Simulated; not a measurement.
# La2Ni4Ge3P: relaxing cell and atoms

Computed with an electronic-structure code (DFT r2SCAN, scalar-relativistic, plane waves, PAW, unless a step's input says otherwise).

## Step 1: The starting structure

Symmetry: P4mm, No. 99, tetragonal system. The conventional cell has a = 4.135 Å, b = 4.135 Å, c = 9.800 Å, α = 90.00°, β = 90.00°, γ = 90.00°. La (site symmetry 4mm) has 9 Ge at 3.20 to 3.61 Å and 8 Ni at 3.21 Å and 1 P at 3.61 Å as nearest neighbours. Ni (site symmetry 2mm) has 2 P at 2.37 Å and 2 Ge at 2.37 Å as nearest neighbours. P (site symmetry 4mm) has 4 Ni at 2.37 Å and 1 Ge at 2.59 Å and 4 La at 3.20 Å as nearest neighbours. Around Ge (site symmetry 4mm) lie 4 Ni at 2.37 Å and 1 P at 2.59 Å. Around La (site symmetry 4mm) lie 4 P at 3.20 Å and 6 Ge at 3.20 to 3.61 Å and 8 Ni at 3.21 Å. Around Ni (site symmetry 2mm) lie 4 Ge at 2.37 Å. Ge (site symmetry 4mm) is surrounded by 4 Ni at 2.37 Å and 1 Ge at 2.59 Å.

Coordinates:

```cif
data_structure
_symmetry_space_group_name_H-M 'P 1'
_symmetry_Int_Tables_number 1
_cell_length_a 4.1350
_cell_length_b 4.1350
_cell_length_c 9.8000
_cell_angle_alpha 90.000
_cell_angle_beta 90.000
_cell_angle_gamma 90.000
_cell_volume 167.56
loop_
_atom_site_label
_atom_site_type_symbol
_atom_site_fract_x
_atom_site_fract_y
_atom_site_fract_z
_atom_site_occupancy
La1 La 0.00000 0.00000 0.00000 1
Ni1 Ni 0.00000 0.50000 0.25000 1
Ni2 Ni 0.50000 0.00000 0.25000 1
P1 P 0.00000 0.00000 0.36800 1
Ge1 Ge 0.00000 0.00000 0.63200 1
La2 La 0.50000 0.50000 0.50000 1
Ni3 Ni 0.50000 0.00000 0.75000 1
Ni4 Ni 0.00000 0.50000 0.75000 1
Ge2 Ge 0.50000 0.50000 0.86800 1
Ge3 Ge 0.50000 0.50000 0.13200 1
```

## Step 2: Relaxing cell and atoms: La2Ni4Ge3P, no spin

File input.yaml:

```yaml
crystal:
  lattice:
    - [4.135, 0.0, 0.0]
    - [0.0, 4.135, 0.0]
    - [0.0, 0.0, 9.8]
  atoms:
    - { symbol: La, position: [0.0, 0.0, 0.0] }
    - { symbol: Ni, position: [0.0, 0.5, 0.25] }
    - { symbol: Ni, position: [0.5, 0.0, 0.25] }
    - { symbol: P, position: [0.0, 0.0, 0.368] }
    - { symbol: Ge, position: [0.0, 0.0, 0.632] }
    - { symbol: La, position: [0.5, 0.5, 0.5] }
    - { symbol: Ni, position: [0.5, 0.0, 0.75] }
    - { symbol: Ni, position: [0.0, 0.5, 0.75] }
    - { symbol: Ge, position: [0.5, 0.5, 0.868] }
    - { symbol: Ge, position: [0.5, 0.5, 0.132] }
scf:
  occupations: { method: gaussian, width: 0.05 }
output:
  forces: true
  stress: true
  eigenvalues: true
  dos: { method: tetrahedron, nscf_kmesh: { grid: [24, 24, 10] }, de: 0.02 }
  write_density: true
  write_potential: true
  elf: true
  volumetric_format: npy
kpoints:
  mp_grid: { grid: [12, 12, 6] }
hamiltonian:
  xc: r2scan
relax:
  f_tol: 0.005
  max_steps: 60
  cell: { stress_tol: 0.03 }
```

Run with:

```console
> dft run input.yaml --threads 4 --pin off --max-ram 12288MiB --backend cpu --events-out ev --progress --plain --runs-dir out
```

What time and memory should one allow on 4 threads of Arm Neoverse V1, shared host?

About 21 min, with a peak of 5 GiB.
